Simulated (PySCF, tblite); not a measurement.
# F2GeH8Si3: geometry, infrared bands and NMR shifts

What infrared bands and NMR shifts should F2GeH8Si3 (`[F][GeH2][SiH2][Si@H](F)[SiH3]`) show?

Computed with tblite 0.8.0 and PySCF 2.14.0, with density-fitted response routines of our own, on a single molecule in the gas phase. Atoms are numbered from 0 throughout.

## (1) Starting geometry

14 atoms, charge 0, multiplicity 1; geometry from: force field or distance geometry start.

Bonds of the start (Å): F0–Ge1 1.74, Ge1–Si2 2.32, Si2–Si3 2.23, Si3–F4 1.67, Si3–Si5 2.24, Ge1–H6 1.55, Ge1–H7 1.55, Si2–H8 1.47, Si2–H9 1.47, Si3–H10 1.47, Si5–H11 1.47, Si5–H12 1.48, Si5–H13 1.48.

## (2) Optimising the geometry with GFN2-xTB

The job: settings as JSON, then the geometry in Å.

```
{"job": {"kind": "relax", "xc": "GFN2-xTB", "basis": "xTB"}, "charge": 0, "multiplicity": 1}
F     -2.364300     0.330600    -1.904700
Ge    -2.183800    -0.558700    -0.416600
Si    -0.891700     0.673400     1.071200
Si     1.075400     1.117500     0.120200
F      0.843300     2.016600    -1.265200
Si     2.065000    -0.820300    -0.394900
H     -3.569000    -0.836700     0.215100
H     -1.454800    -1.900800    -0.694500
H     -1.582200     1.937500     1.375200
H     -0.700900    -0.092300     2.309100
H      1.914000     1.859600     1.070400
H      1.222700    -1.560100    -1.342700
H      2.241000    -1.618500     0.838500
H      3.384800    -0.548300    -1.003300
```

Command:

```sh
OMP_NUM_THREADS=1 python probes_run.py task.json out
```

One launch serves the whole session: the jobs run in the order shown.

The program printed:

```text
step      E/eV     max force
  0    -564.19009    1.615
  1    -564.30020    0.867
  2    -564.37812    0.814
  3    -564.43997    1.041
  4    -564.57809    0.837
  5    -564.65280    0.947
  6    -564.69620    0.698
  7    -564.71587    0.271
  8    -564.72417    0.242
  9    -564.73251    0.329
 10    -564.74453    0.361
 11    -564.75591    0.323
 12    -564.76251    0.178
 13    -564.76488    0.112
 14    -564.76590    0.082
 15    -564.76671    0.087
 16    -564.76785    0.113
 17    -564.76917    0.117
 18    -564.77035    0.096
 19    -564.77115    0.072
 20    -564.77180    0.075
 21    -564.77252    0.105
 22    -564.77326    0.103
 23    -564.77384    0.063
 24    -564.77424    0.065
 25    -564.77459    0.073
 26    -564.77504    0.065
 27    -564.77561    0.075
 28    -564.77617    0.069
 29    -564.77660    0.052
 30    -564.77694    0.064
 31    -564.77737    0.061
 32    -564.77795    0.085
 33    -564.77864    0.101
 34    -564.77932    0.075
 35    -564.78000    0.085
 36    -564.78085    0.090
 37    -564.78193    0.109
 38    -564.78283    0.103
 39    -564.78330    0.054
 40    -564.78354    0.041
 41    -564.78382    0.066
 42    -564.78433    0.096
 43    -564.78510    0.135
 44    -564.78592    0.122
 45    -564.78645    0.065
 46    -564.78675    0.069
 47    -564.78703    0.082
 48    -564.78741    0.075
 49    -564.78792    0.094
 50    -564.78857    0.101
 51    -564.78929    0.086
 52    -564.78989    0.062
 53    -564.79028    0.045
 54    -564.79056    0.053
 55    -564.79088    0.077
 56    -564.79139    0.104
 57    -564.79206    0.106
 58    -564.79263    0.065
 59    -564.79294    0.035
 60    -564.79312    0.042
 61    -564.79335    0.066
 62    -564.79377    0.086
 63    -564.79453    0.094
 64    -564.79567    0.089
 65    -564.79738    0.180
 66    -564.79878    0.145
 67    -564.80070    0.112
 68    -564.79940    0.201
 69    -564.80239    0.058
 70    -564.80281    0.049
 71    -564.80370    0.061
 72    -564.80416    0.067
 73    -564.80640    0.087
 74    -564.80747    0.067
 75    -564.80841    0.058
 76    -564.80892    0.065
 77    -564.80961    0.095
 78    -564.81051    0.113
 79    -564.81176    0.114
 80    -564.81315    0.086
 81    -564.81396    0.086
 82    -564.81274    0.153
 83    -564.81476    0.054
 84    -564.81497    0.049
 85    -564.81593    0.043
 86    -564.81686    0.055
 87    -564.81808    0.073
 88    -564.81928    0.086
 89    -564.82059    0.076
 90    -564.82171    0.072
 91    -564.82242    0.066
 92    -564.82133    0.153
 93    -564.82326    0.068
 94    -564.82366    0.064
 95    -564.82440    0.067
 96    -564.82603    0.067
 97    -564.82716    0.074
 98    -564.82820    0.058
 99    -564.82862    0.054
100    -564.82861    0.101
101    -564.82912    0.047
102    -564.82937    0.046
103    -564.83032    0.054
104    -564.83142    0.065
105    -564.83272    0.071
106    -564.83355    0.056
107    -564.83395    0.036
108    -564.83415    0.032
109    -564.83429    0.031
110    -564.83445    0.034
111    -564.83469    0.048
112    -564.83500    0.054
113    -564.83532    0.050
114    -564.83558    0.030
115    -564.83579    0.024
116    -564.83598    0.027
117    -564.83614    0.032
118    -564.83629    0.033
119    -564.83643    0.031
120    -564.83659    0.028
121    -564.83675    0.028
122    -564.83691    0.025
123    -564.83702    0.031
124    -564.83724    0.036
125    -564.83755    0.045
126    -564.83805    0.054
127    -564.83845    0.050
128    -564.83884    0.045
129    -564.83927    0.046
130    -564.83931    0.080
131    -564.83986    0.078
132    -564.84026    0.065
133    -564.84148    0.033
134    -564.84216    0.051
135    -564.84302    0.103
136    -564.84370    0.078
137    -564.84575    0.053
138    -564.84692    0.050
139    -564.84825    0.076
140    -564.84922    0.106
141    -564.85011    0.157
142    -564.85160    0.107
143    -564.85262    0.077
144    -564.85330    0.067
145    -564.85418    0.069
146    -564.85538    0.068
147    -564.85694    0.080
148    -564.85816    0.096
149    -564.85583    0.212
150    -564.85959    0.061
151    -564.86015    0.056
152    -564.86087    0.091
153    -564.86156    0.049
154    -564.86195    0.048
155    -564.86310    0.057
156    -564.86344    0.037
157    -564.86381    0.033
158    -564.86402    0.032
159    -564.86419    0.033
160    -564.86435    0.024
161    -564.86451    0.023
162    -564.86467    0.033
163    -564.86488    0.038
164    -564.86515    0.032
165    -564.86540    0.023
166    -564.86556    0.024
167    -564.86566    0.022
168    -564.86574    0.021
169    -564.86584    0.023
170    -564.86596    0.028
171    -564.86605    0.026
172    -564.86611    0.015
173    -564.86615    0.014
174    -564.86619    0.017
175    -564.86624    0.025
176    -564.86628    0.026
177    -564.86631    0.017
178    -564.86634    0.013
179    -564.86637    0.013
180    -564.86641    0.017
181    -564.86647    0.022
182    -564.86653    0.023
183    -564.86660    0.021
184    -564.86670    0.025
185    -564.86685    0.032
186    -564.86704    0.036
187    -564.86728    0.042
188    -564.86759    0.054
189    -564.86802    0.071
190    -564.86859    0.072
191    -564.86934    0.076
192    -564.87025    0.089
193    -564.87129    0.108
194    -564.87254    0.102
195    -564.87050    0.311
196    -564.87465    0.157
197    -564.87506    0.125
198    -564.87802    0.122
199    -564.87847    0.196
200    -564.88187    0.272
201    -564.87942    0.290
202    -564.88638    0.073
203    -564.88374    0.454
204    -564.88950    0.117
205    -564.89127    0.092
206    -564.89500    0.207
207    -564.89654    0.065
208    -564.89722    0.068
209    -564.89826    0.123
210    -564.89895    0.068
211    -564.89981    0.056
212    -564.90045    0.054
213    -564.90114    0.059
214    -564.90205    0.095
215    -564.90303    0.102
216    -564.90430    0.095
217    -564.90546    0.096
218    -564.90620    0.097
219    -564.90720    0.072
220    -564.90772    0.037
221    -564.90812    0.025
222    -564.90834    0.021
223    -564.90852    0.024
224    -564.90862    0.022
225    -564.90871    0.024
226    -564.90878    0.023
227    -564.90883    0.019
228    -564.90886    0.015
229    -564.90889    0.015
230    -564.90891    0.011
231    -564.90893    0.010
```

Relaxation path: (not every step is listed)

| step | energy from step 0 (eV) | largest force (eV/Å) |
| --- | --- | --- |
| 0 | 0.0000 | 1.6151 |
| 1 | -0.1101 | 0.8666 |
| 2 | -0.1880 | 0.8140 |
| 3 | -0.2499 | 1.0410 |
| 4 | -0.3880 | 0.8372 |
| 5 | -0.4627 | 0.9469 |
| 6 | -0.5061 | 0.6982 |
| 7 | -0.5258 | 0.2713 |
| 8 | -0.5341 | 0.2417 |
| 29 | -0.5865 | 0.0519 |
| 50 | -0.5985 | 0.1012 |
| 71 | -0.6136 | 0.0612 |
| 92 | -0.6312 | 0.1531 |
| 113 | -0.6452 | 0.0501 |
| 134 | -0.6521 | 0.0512 |
| 155 | -0.6730 | 0.0572 |
| 176 | -0.6762 | 0.0256 |
| 197 | -0.6850 | 0.1254 |
| 218 | -0.7161 | 0.0973 |
| 226 | -0.7187 | 0.0228 |
| 227 | -0.7187 | 0.0193 |
| 228 | -0.7188 | 0.0149 |
| 229 | -0.7188 | 0.0150 |
| 230 | -0.7188 | 0.0110 |
| 231 | -0.7188 | 0.0097 |

Distances of close pairs at the start and the end, largest changes first:

```csv
bond,before (Å),after (Å),change (Å)
Si2–Si3,2.230,2.331,+0.102
Si3–Si5,2.236,2.324,+0.088
F0–Ge1,1.743,1.802,+0.059
Ge1–Si2,2.324,2.361,+0.037
Si3–F4,1.668,1.633,-0.035
Ge1–H7,1.552,1.527,-0.026
Ge1–H6,1.548,1.527,-0.021
Si5–H12,1.480,1.461,-0.019
```

The end geometry stands in the next job.

## (3) Harmonic vibrations with GFN2-xTB

The job: settings as JSON, then the geometry in Å.

```
{"job": {"kind": "ir", "xc": "GFN2-xTB", "basis": "xTB"}, "charge": 0, "multiplicity": 1}
F     -0.837058    -1.950304    -0.091979
Ge    -2.228938    -0.856885     0.245877
Si    -1.100760     1.158310     0.735655
Si     1.175519     0.661466     0.652724
F      1.879304     2.125697     0.820468
Si     2.039223    -0.357587    -1.249190
H     -3.013874    -1.134630    -1.033739
H     -2.931018    -1.738092     1.276316
H     -1.577133     2.130672    -0.261243
H     -1.676259     1.640984     2.001107
H      1.579789     0.060221     1.931540
H      1.077716    -0.258329    -2.352741
H      2.333272    -1.766111    -0.995639
H      3.279538     0.284116    -1.701323
```

The program printed:

```text
mode    cm-1     km/mol
  1      23.8      0.90
  2      31.4      3.31
  3      54.6      1.20
  4      60.8      0.71
  5      91.3      4.70
  6     140.1      6.83
  7     147.8     14.45
  8     158.9      8.55
  9     259.1     35.50
 10     327.5      2.89
 11     340.3     13.17
 12     385.5     26.51
 13     419.5     32.36
 14     438.9     48.67
 15     460.5     24.90
 16     491.7      4.84
 17     551.4    158.16
 18     566.8    588.95
 19     586.3     26.72
 20     634.3    342.78
 21     655.6    136.26
 22     678.1     69.46
 23     747.1    125.79
 24     778.4    524.56
 25     782.4    148.55
 26     805.7    207.59
 27     809.9    322.07
 28     855.6    284.71
 29    1750.7    577.14
 30    1833.6    605.76
 31    2165.3     37.11
 32    2179.3    361.06
 33    2182.6    322.82
 34    2225.5    345.24
 35    2229.7    282.84
 36    2283.3    273.17
```

Which atoms move in the most intense modes:

```
cm⁻¹  km/mol                         atoms
 567   589.0             H9 44 %, H10 33 %
 634   342.8    H10 34 %, H8 32 %, H9 17 %
 778   524.6  H12 28 %, H11 27 %, H13 25 %
1751   577.1              H7 49 %, H6 49 %
1834   605.8              H6 49 %, H7 49 %
2179   361.1             H9 71 %, H10 24 %
2183   322.8             H8 64 %, H10 25 %
2226   345.2                      H13 88 %
```

## (4) Shielding tensors: PBE0/pcSseg-1

Same as in step 3 but for these lines:

```diff
@@ -1,2 +1,2 @@
-{"job": {"kind": "ir", "xc": "GFN2-xTB", "basis": "xTB"}, "charge": 0, "multiplicity": 1}
+{"job": {"kind": "nmr", "xc": "PBE0", "basis": "pcSseg-1"}, "charge": 0, "multiplicity": 1}
 F     -0.837058    -1.950304    -0.091979
```

With the program's defaults for keys left out, this is: GIAO PBE0/pcSseg-1 NMR shielding, non-relativistic, gas phase.

The program printed:

```text
coarse grid: 57032 points
cycle   1  E = -3148.8101173311  dE = -5.855e-01  |g| = 1.171e+00  |ddm| = 3.393e+00
cycle   2  E = -3148.5071937323  dE =  3.029e-01  |g| = 1.799e+00  |ddm| = 2.202e+00
cycle   3  E = -3148.9541071017  dE = -4.469e-01  |g| = 2.502e-01  |ddm| = 1.637e+00
cycle   4  E = -3148.9623311084  dE = -8.224e-03  |g| = 7.256e-02  |ddm| = 2.019e-01
cycle   5  E = -3148.9628534468  dE = -5.223e-04  |g| = 1.928e-02  |ddm| = 5.671e-02
cycle   6  E = -3148.9629076795  dE = -5.423e-05  |g| = 5.115e-03  |ddm| = 2.029e-02
cycle   7  E = -3148.9629108643  dE = -3.185e-06  |g| = 8.434e-04  |ddm| = 3.921e-03
final grid: 115000 points
cycle   8  E = -3148.9629154557  dE = -7.783e-08  |g| = 9.992e-04  |ddm| = 2.523e-03
cycle   9  E = -3148.9629154083  dE =  4.738e-08  |g| = 1.258e-03  |ddm| = 2.202e-03
cycle  10  E = -3148.9629156324  dE = -2.242e-07  |g| = 1.082e-04  |ddm| = 1.035e-03
cycle  11  E = -3148.9629156352  dE = -2.723e-09  |g| = 3.265e-05  |ddm| = 1.547e-04
cycle  12  E = -3148.9629156353  dE = -1.246e-10  |g| = 3.390e-06  |ddm| = 2.394e-05
converged SCF energy = -3148.9629156353

GIAO shielding tensors (ppm)
atom      isotropic    diamagn.    paramagn.     s11        s22        s33       span
  0 F      447.810     481.982     -34.172    373.974    468.587    500.868    126.894
  1 Ge    1294.468    2756.681   -1462.212   1052.041   1227.376   1603.988    551.947
  2 Si     462.672     880.967    -418.295    439.010    456.743    492.263     53.253
  3 Si     318.139     876.456    -558.318    217.657    291.356    445.403    227.746
  4 F      429.174     465.644     -36.470    357.938    458.844    470.740    112.802
  5 Si     457.197     880.318    -423.121    433.924    464.488    473.180     39.256
  6 H       25.491      28.445      -2.954     19.159     21.601     35.712     16.554
  7 H       25.557      28.084      -2.527     19.033     21.581     36.058     17.025
  8 H       27.702      29.170      -1.468     24.504     25.251     33.352      8.848
  9 H       27.624      28.660      -1.036     23.871     25.114     33.888     10.017
 10 H       25.281      28.656      -3.375     22.513     24.906     28.425      5.913
 11 H       28.116      30.116      -2.000     24.567     27.568     32.213      7.646
 12 H       28.161      29.273      -1.112     24.815     26.443     33.223      8.408
 13 H       27.908      28.528      -0.620     24.535     25.427     33.763      9.228
```

It took 55 s on 1 thread of Arm Neoverse N1, shared host; peak memory 0.79 GiB.

Shifts follow as δ = σ(reference) − σ, with reference shieldings (ppm) from runs at the same level and on the same kind of geometry: 1H TMS 31.72, 29Si TMS 349.2, 19F CFCl3 170.9, 73Ge GeMe4 1331. The references are single molecules in the gas phase, so shifts against H2O, NH3, PH3, H3PO4 or CFCl3 are not on the usual liquid scales and can be off by tens of ppm. Atoms listed in one row are averaged.

```csv
atoms,environment,σ (ppm),δ (ppm)
H10,"hydrogen on a silicon bonded to F, 2 Si",25.28,6.44
H6,"hydrogen on a germanium bonded to F, Si",25.49,6.23
H7,"hydrogen on a germanium bonded to F, Si",25.56,6.16
H9,"hydrogen on a silicon bonded to Ge, Si",27.62,4.09
H8,"hydrogen on a silicon bonded to Ge, Si",27.70,4.01
"H11, H12, H13",hydrogen on a silicon bonded to Si,28.06,3.66
F4,fluorine bonded to Si,429.2,-258.2
F0,fluorine bonded to Ge,447.8,-276.9
Ge1,"germanium bonded to F, Si, 2 H",1294,36
Si3,"silicon bonded to F, 2 Si, H",318.1,31.0
Si5,"silicon bonded to Si, 3 H",457.2,-108.0
Si2,"silicon bonded to Ge, Si, 2 H",462.7,-113.5
```

The run also stored atomic charges by several schemes (e):

```csv
atoms,Mulliken,IAO,Hirshfeld,ESP fit
F0,-0.52,-0.57,-0.27,-0.35
Ge1,0.34,0.65,0.33,0.31
Si2,0.10,0.14,0.17,0.10
Si3,0.59,0.70,0.28,0.42
F4,-0.43,-0.55,-0.22,-0.30
Si5,0.16,0.29,0.23,0.20
```

Mayer bond orders: F0–Ge1 0.73, Ge1–Si2 0.85, Si2–Si3 0.86, Si3–F4 0.88, Si3–Si5 0.87.

## (5) Summary of results

| quantity | value |
| --- | --- |
| strongest single infrared mode (GFN2-xTB) | 1834 cm⁻¹, 606 km/mol |
| zero-point energy (GFN2-xTB) | 41.6 kcal/mol |
| 1H shifts against TMS (PBE0/pcSseg-1, means over atoms taken as alike) | 6.44, 6.23, 6.16, 4.09, 4.01, 3.66 ppm |
| 19F shifts against CFCl3 (PBE0/pcSseg-1) | -258.2, -276.9 ppm |
| 73Ge shifts against GeMe4 (PBE0/pcSseg-1) | 36 ppm |
| 29Si shifts against TMS (PBE0/pcSseg-1) | 31.0, -108.0, -113.5 ppm |

What this shows: Over 231 steps the energy fell by 0.719 eV; of the close pairs, Si2–Si3 changed most, 2.230 to 2.331 Å. All 36 modes are real, so the xTB geometry is a minimum. The strongest single mode, at 1834 cm⁻¹, moves mainly H6 and H7. GFN2-xTB is a fitted tight-binding method: band positions and strengths are rough. Its intensities can rank the bands wrongly. At PBE0/pcSseg-1: The largest span, 552 ppm, is at Ge1, where the paramagnetic term is -1462 ppm. Spin-orbit coupling is left out, which matters for shieldings and couplings at and beside the heavy atoms.
